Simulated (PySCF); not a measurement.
**Solver options tried on VSe**

Aim: find out which solver settings change the answer for VSe.

Computed with PySCF 2.14.0. Level: method and basis as typed in the scripts.

8 further runs of the same task are left out: 8 that didn't finish.

**1. Starting geometry**

VSe: 2 atoms, charge 0, spin multiplicity 2.

Bond lengths: V1–Se2 2.111 Å.

**2. The base run**

input.py

```python
from pyscf import gto, scf, tdscf

mol = gto.M(
    atom='V 0 0 0; Se 0 0 2.111',
    basis='x2c-svpall',
    charge=0,
    spin=1,
    symmetry=True,
    verbose=4,
)
mf = scf.UHF(mol)
mf = mf.sfx2c1e()
mf.level_shift = 0.3
mf.kernel()
td = tdscf.TDA(mf)
td.nstates = 3
td.kernel()
td.analyze()
mf.dip_moment()
print('orbital energies (hartree):', [e[max(0, n-3):n+3].round(4) for e, n in zip(mf.mo_energy, mol.nelec)])
```

Command:

```
OMP_NUM_THREADS=1 python input.py
```

The log of this run is left out.

Base result: E(SCF) = -3375.618232 Eh, ⟨S²⟩ = 2.551, μ = 1.45 D, excitations 0.18, 0.18, 0.47 eV.

⟨S²⟩ = 2.55 against 0.75 for a pure state: the determinant is spin-contaminated. The bond length is a typed value, not an optimised one. No search for the lowest state was made; open d or f shells can end in a higher solution.

**3. DIIS space 4**

Run 1 changes DIIS space: default → 4.

Edit input.py of step 2 so:

```diff
@@ -13,2 +13,3 @@
 mf.level_shift = 0.3
+mf.diis_space = 4
 mf.kernel()
```

Command:

```
OMP_NUM_THREADS=1 python input.py
```

The log of the run:

```text
[lines on the frontier levels of each cycle are left out]
PySCF version 2.14.0

[INPUT] verbose = 4
[INPUT] num. atoms = 2
[INPUT] num. electrons = 57
[INPUT] charge = 0
[INPUT] spin (= nelec alpha-beta = 2S) = 1
[INPUT] symmetry True subgroup None
[INPUT] Mole.unit = angstrom
[INPUT] Symbol           X                Y                Z      unit          X                Y                Z       unit  Magmom
[INPUT]  1 V      0.000000000000   0.000000000000   0.000000000000 AA    0.000000000000   0.000000000000   0.000000000000 Bohr   0.0
[INPUT]  2 Se     0.000000000000   0.000000000000   2.111000000000 AA    0.000000000000   0.000000000000   3.989211848957 Bohr   0.0

nuclear repulsion = 196.028696797461
point group symmetry = Coov
symmetry origin: [0.         0.         2.37952987]
symmetry axis x: [1. 0. 0.]
symmetry axis y: [0. 1. 0.]
symmetry axis z: [0. 0. 1.]
num. orbitals of irrep A1 = 24
num. orbitals of irrep E1x = 14
num. orbitals of irrep E1y = 14
num. orbitals of irrep E2x = 7
num. orbitals of irrep E2y = 7
num. orbitals of irrep E3x = 1
num. orbitals of irrep E3y = 1
number of shells = 7
number of NR pGTOs = 152
number of NR cGTOs = 68
basis = x2c-svpall
ecp = {}

******** <class 'pyscf.x2c.sfx2c1e.sfX2C1eSymAdaptedUHF'> ********
method = sfX2C1eSymAdaptedUHF
initial guess = minao
damping factor = 0
level_shift factor = 0.3
DIIS = <class 'pyscf.scf.diis.CDIIS'>
diis_start_cycle = 1
diis_space = 4
diis_damp = 0
SCF conv_tol = 1e-09
SCF conv_tol_grad = None
SCF max_cycles = 50
direct_scf = True
direct_scf_tol = 1e-13
number electrons alpha = 29  beta = 28

******** <class 'pyscf.x2c.sfx2c1e.SpinFreeX2CHelper'> ********
approx = 1e
xuncontract = 1
Freeze 0 electrons in irreps []
    57 free electrons in irreps A1 E1x E1y E2x E2y E3x E3y
Set gradient conv threshold to 3.16228e-05
init E= -3375.21516491391

cycle= 1 E= -3375.14035917576  delta_E= 0.0748  |g|= 0.689  |ddm|= 1.34

cycle= 2 E= -3374.2067942439  delta_E= 0.934  |g|= 1.72  |ddm|=    2
cycle= 3 E= -3374.96404448222  delta_E= -0.757  |g|= 1.06  |ddm|= 0.53
cycle= 4 E= -3375.4098375444  delta_E= -0.446  |g|= 0.49  |ddm|= 0.513
cycle= 5 E= -3375.54013618884  delta_E= -0.13  |g|= 0.199  |ddm|= 0.344
cycle= 6 E= -3375.57717619952  delta_E= -0.037  |g|= 0.0728  |ddm|= 0.254
cycle= 7 E= -3375.58790746458  delta_E= -0.0107  |g|= 0.0453  |ddm|= 0.149
cycle= 8 E= -3375.59599720901  delta_E= -0.00809  |g|= 0.0358  |ddm|= 0.158
cycle= 9 E= -3375.60181566991  delta_E= -0.00582  |g|= 0.0293  |ddm|= 0.134
cycle= 10 E= -3375.60563259882  delta_E= -0.00382  |g|= 0.0257  |ddm|=  0.1
[... 10 lines of further cycles left out ...]
cycle= 21 E= -3375.6182278393  delta_E= -8.18e-06  |g|= 0.000854  |ddm|= 0.0102
cycle= 22 E= -3375.61823088525  delta_E= -3.05e-06  |g|= 0.000562  |ddm|= 0.00653
cycle= 23 E= -3375.61823197558  delta_E= -1.09e-06  |g|= 0.000354  |ddm|= 0.00383
cycle= 24 E= -3375.61823233013  delta_E= -3.55e-07  |g|= 0.000206  |ddm|= 0.00216
cycle= 25 E= -3375.61823244406  delta_E= -1.14e-07  |g|= 0.000112  |ddm|= 0.0012
cycle= 26 E= -3375.61823247796  delta_E= -3.39e-08  |g|= 6.24e-05  |ddm|= 0.000627
cycle= 27 E= -3375.61823248881  delta_E= -1.09e-08  |g|= 3.71e-05  |ddm|= 0.00037
cycle= 28 E= -3375.61823249237  delta_E= -3.56e-09  |g|= 2.16e-05  |ddm|= 0.000202
cycle= 29 E= -3375.61823249359  delta_E= -1.22e-09  |g|= 1.36e-05  |ddm|= 0.000109
cycle= 30 E= -3375.61823249413  delta_E= -5.36e-10  |g|= 8.75e-06  |ddm|= 6.52e-05
Extra cycle  E= -3375.61823249437  delta_E= -2.46e-10  |g|= 5.71e-06  |ddm|= 4.43e-05
converged SCF energy = -3375.61823249437  <S^2> = 2.5512756  2S+1 = 3.3474023

******** <class 'pyscf.tdscf.uhf.TDA'> for <class 'pyscf.x2c.sfx2c1e.sfX2C1eSymAdaptedUHF'> ********
nstates = 3
deg_eia_thresh = 1.000e-03
wfnsym = None
conv_tol = 1e-05
eigh lindep = 1e-12
eigh level_shift = 0
eigh max_cycle = 100

Excitation energies (eV)
[0.17952306 0.17952306 0.46940778]

** Excitation energies and oscillator strengths **
Excited State   1:  E1x      0.17952 eV   6906.31 nm  f=0.0000
      28a ->   30a     -0.92389
      28a ->   31a     -0.34282
Excited State   2:  E1y      0.17952 eV   6906.31 nm  f=0.0000
      29a ->   30a     -0.92389
      29a ->   31a     -0.34282
Excited State   3:  E1x      0.46941 eV   2641.29 nm  f=0.0000
      25a ->   32a     -0.47501
      25a ->   35a     -0.17674
      25a ->   40a      0.16067
      26a ->   32a      0.51861
      26a ->   35a      0.18243
      26a ->   40a     -0.17270
      27a ->   33a      0.51861
      27a ->   36a      0.18243
      27a ->   41a     -0.17270

** Transition electric dipole moments (AU) **
state          X           Y           Z        Dip. S.      Osc.
  1         0.0584      0.0000      0.0000      0.0034      0.0000
  2         0.0000      0.0584      0.0000      0.0034      0.0000
  3        -0.0006      0.0000      0.0000      0.0000      0.0000

** Transition velocity dipole moments (imaginary part, AU) **
state          X           Y           Z        Dip. S.      Osc.
  1        -0.0283     -0.0000     -0.0000      0.0008      0.0807
  2        -0.0000     -0.0283     -0.0000      0.0008      0.0807
  3        -0.0131     -0.0000     -0.0000      0.0002      0.0066

** Transition magnetic dipole moments (imaginary part, AU) **
state          X           Y           Z
  1        -0.0000     -1.0428     -0.0000
  2         1.0428     -0.0000     -0.0000
  3        -0.0000      2.0010     -0.0000
Dipole moment(X, Y, Z, Debye): -0.00000,  0.00000, -1.45099
orbital energies (hartree): [array([-0.4843, -0.3527, -0.3527, -0.0443,  0.0362,  0.1189]), array([-0.372 , -0.372 , -0.2292,  0.0895,  0.1065,  0.1065])]
```

It took 14 s on 1 thread of Arm Neoverse N1, shared host.

This run: E(SCF) = -3375.618232 Eh (no change), 30 cycles, ⟨S²⟩ = 2.551, μ = 1.45 D, excitations 0.18, 0.18, 0.47 eV.

**4. Initial guess random**

Run 2 changes initial guess: minao → random.

Edit input.py of step 2 so:

```diff
@@ -12,2 +12,3 @@
 mf = mf.sfx2c1e()
+mf.init_guess = 'random'
 mf.level_shift = 0.3
```

Command:

```
OMP_NUM_THREADS=1 python input.py
```

The log of the run:

```text
[lines on the frontier levels of each cycle are left out]
[... 34 set-up lines left out, the same as in an earlier log ...]
initial guess = random
[... 4 set-up lines left out, the same as in an earlier log ...]
diis_space = 8
[... 14 set-up lines left out, the same as in an earlier log ...]
init E= -3375.21516491391

cycle= 1 E= -3375.14035917576  delta_E= 0.0748  |g|= 0.689  |ddm|= 1.34

cycle= 2 E= -3374.2067942439  delta_E= 0.934  |g|= 1.72  |ddm|=    2
cycle= 3 E= -3374.96404448222  delta_E= -0.757  |g|= 1.06  |ddm|= 0.53
cycle= 4 E= -3375.4098375444  delta_E= -0.446  |g|= 0.49  |ddm|= 0.513
cycle= 5 E= -3375.54013618884  delta_E= -0.13  |g|= 0.199  |ddm|= 0.344
cycle= 6 E= -3375.57641050801  delta_E= -0.0363  |g|= 0.0768  |ddm|= 0.245
cycle= 7 E= -3375.58781489668  delta_E= -0.0114  |g|= 0.0456  |ddm|= 0.156
cycle= 8 E= -3375.59711757075  delta_E= -0.0093  |g|= 0.0359  |ddm|= 0.184
cycle= 9 E= -3375.60225642528  delta_E= -0.00514  |g|= 0.0307  |ddm|= 0.119
cycle= 10 E= -3375.60650055123  delta_E= -0.00424  |g|= 0.0255  |ddm|= 0.113
[... 9 lines of further cycles left out ...]
cycle= 20 E= -3375.61822742696  delta_E= -1.05e-05  |g|= 0.000924  |ddm|= 0.0121
cycle= 21 E= -3375.61823086339  delta_E= -3.44e-06  |g|= 0.000541  |ddm|= 0.00718
cycle= 22 E= -3375.61823197112  delta_E= -1.11e-06  |g|= 0.000314  |ddm|= 0.00405
cycle= 23 E= -3375.61823232634  delta_E= -3.55e-07  |g|= 0.000176  |ddm|= 0.00229
cycle= 24 E= -3375.61823243744  delta_E= -1.11e-07  |g|= 0.000101  |ddm|= 0.00127
cycle= 25 E= -3375.61823247546  delta_E= -3.8e-08  |g|= 5.57e-05  |ddm|= 0.000709
cycle= 26 E= -3375.61823248765  delta_E= -1.22e-08  |g|= 3.34e-05  |ddm|= 0.000426
cycle= 27 E= -3375.61823249245  delta_E= -4.8e-09  |g|= 2.1e-05  |ddm|= 0.000291
cycle= 28 E= -3375.61823249386  delta_E= -1.41e-09  |g|= 1.26e-05  |ddm|= 0.000167
cycle= 29 E= -3375.61823249433  delta_E= -4.68e-10  |g|= 7.02e-06  |ddm|= 8.61e-05
Extra cycle  E= -3375.61823249446  delta_E= -1.3e-10  |g|= 4.3e-06  |ddm|= 3.91e-05
converged SCF energy = -3375.61823249446  <S^2> = 2.5512676  2S+1 = 3.3473975

******** <class 'pyscf.tdscf.uhf.TDA'> for <class 'pyscf.x2c.sfx2c1e.sfX2C1eSymAdaptedUHF'> ********
nstates = 3
deg_eia_thresh = 1.000e-03
wfnsym = None
conv_tol = 1e-05
eigh lindep = 1e-12
eigh level_shift = 0
eigh max_cycle = 100

Excitation energies (eV)
[0.17954764 0.17954764 0.46940738]

** Excitation energies and oscillator strengths **
Excited State   1:  E1x      0.17955 eV   6905.36 nm  f=0.0000
      28a ->   30a     -0.92389
      28a ->   31a     -0.34285
Excited State   2:  E1y      0.17955 eV   6905.36 nm  f=0.0000
      29a ->   30a     -0.92389
      29a ->   31a     -0.34285
Excited State   3:  E1x      0.46941 eV   2641.29 nm  f=0.0000
      25a ->   32a     -0.47500
      25a ->   35a     -0.17675
      25a ->   40a      0.16067
      26a ->   32a      0.51860
      26a ->   35a      0.18245
      26a ->   40a     -0.17270
      27a ->   33a      0.51860
      27a ->   36a      0.18245
      27a ->   41a     -0.17270

** Transition electric dipole moments (AU) **
state          X           Y           Z        Dip. S.      Osc.
  1         0.0584      0.0000      0.0000      0.0034      0.0000
  2         0.0000      0.0584      0.0000      0.0034      0.0000
  3        -0.0006      0.0000      0.0000      0.0000      0.0000

** Transition velocity dipole moments (imaginary part, AU) **
state          X           Y           Z        Dip. S.      Osc.
  1        -0.0283     -0.0000     -0.0000      0.0008      0.0807
  2        -0.0000     -0.0283     -0.0000      0.0008      0.0807
  3        -0.0131     -0.0000     -0.0000      0.0002      0.0066

** Transition magnetic dipole moments (imaginary part, AU) **
state          X           Y           Z
  1        -0.0000     -1.0428     -0.0000
  2         1.0428     -0.0000     -0.0000
  3        -0.0000      2.0010     -0.0000
Dipole moment(X, Y, Z, Debye): -0.00000,  0.00000, -1.45125
orbital energies (hartree): [array([-0.4843, -0.3527, -0.3527, -0.0443,  0.0362,  0.1189]), array([-0.372 , -0.372 , -0.2292,  0.0895,  0.1065,  0.1065])]
```

It took 14 s on 1 thread of Arm Neoverse N1, shared host.

Result: E(SCF) = -3375.618232 Eh (no change), 29 cycles, ⟨S²⟩ = 2.551, μ = 1.45 D, excitations 0.18, 0.18, 0.47 eV.

**5. Comparison**

| run | E(SCF) (hartree) | from base (eV) | cycles | gap, α spin (eV) | SCF dipole (D) | after the SCF |
| --- | --- | --- | --- | --- | --- | --- |
| base | -3375.618232 | 0 | 29 | 8.39 | 1.45 | lowest root found 0.18 eV |
| DIIS space 4 | -3375.618232 | 0.0000 | 30 | 8.39 | 1.45 | lowest root found 0.18 eV |
| initial guess random | -3375.618232 | 0.0000 | 29 | 8.39 | 1.45 | lowest root found 0.18 eV |

Wall time on 1 thread of Arm Neoverse N1, shared host, start-up included: base 14 s; DIIS space 4 14 s; initial guess random 14 s.

Distance from each run's final energy (log10 hartree) by cycle:

| run | cycle 1 | cycle 2 | cycle 3 | cycle 5 | cycle 8 | cycle 12 |
| --- | --- | --- | --- | --- | --- | --- |
| base | -0.3 | 0.1 | -0.2 | -1.1 | -1.7 | -2.4 |
| DIIS space 4 | -0.3 | 0.1 | -0.2 | -1.1 | -1.7 | -2.3 |
| initial guess random | -0.3 | 0.1 | -0.2 | -1.1 | -1.7 | -2.4 |

What this shows: With DIIS space 4 or initial guess random the SCF ends at the base energy. PySCF falls back to minao for a guess that it doesn't know or can't read, so that run repeats the base. With DIIS space 4, initial guess random the path hardly changes: 29 to 30 cycles against 29.
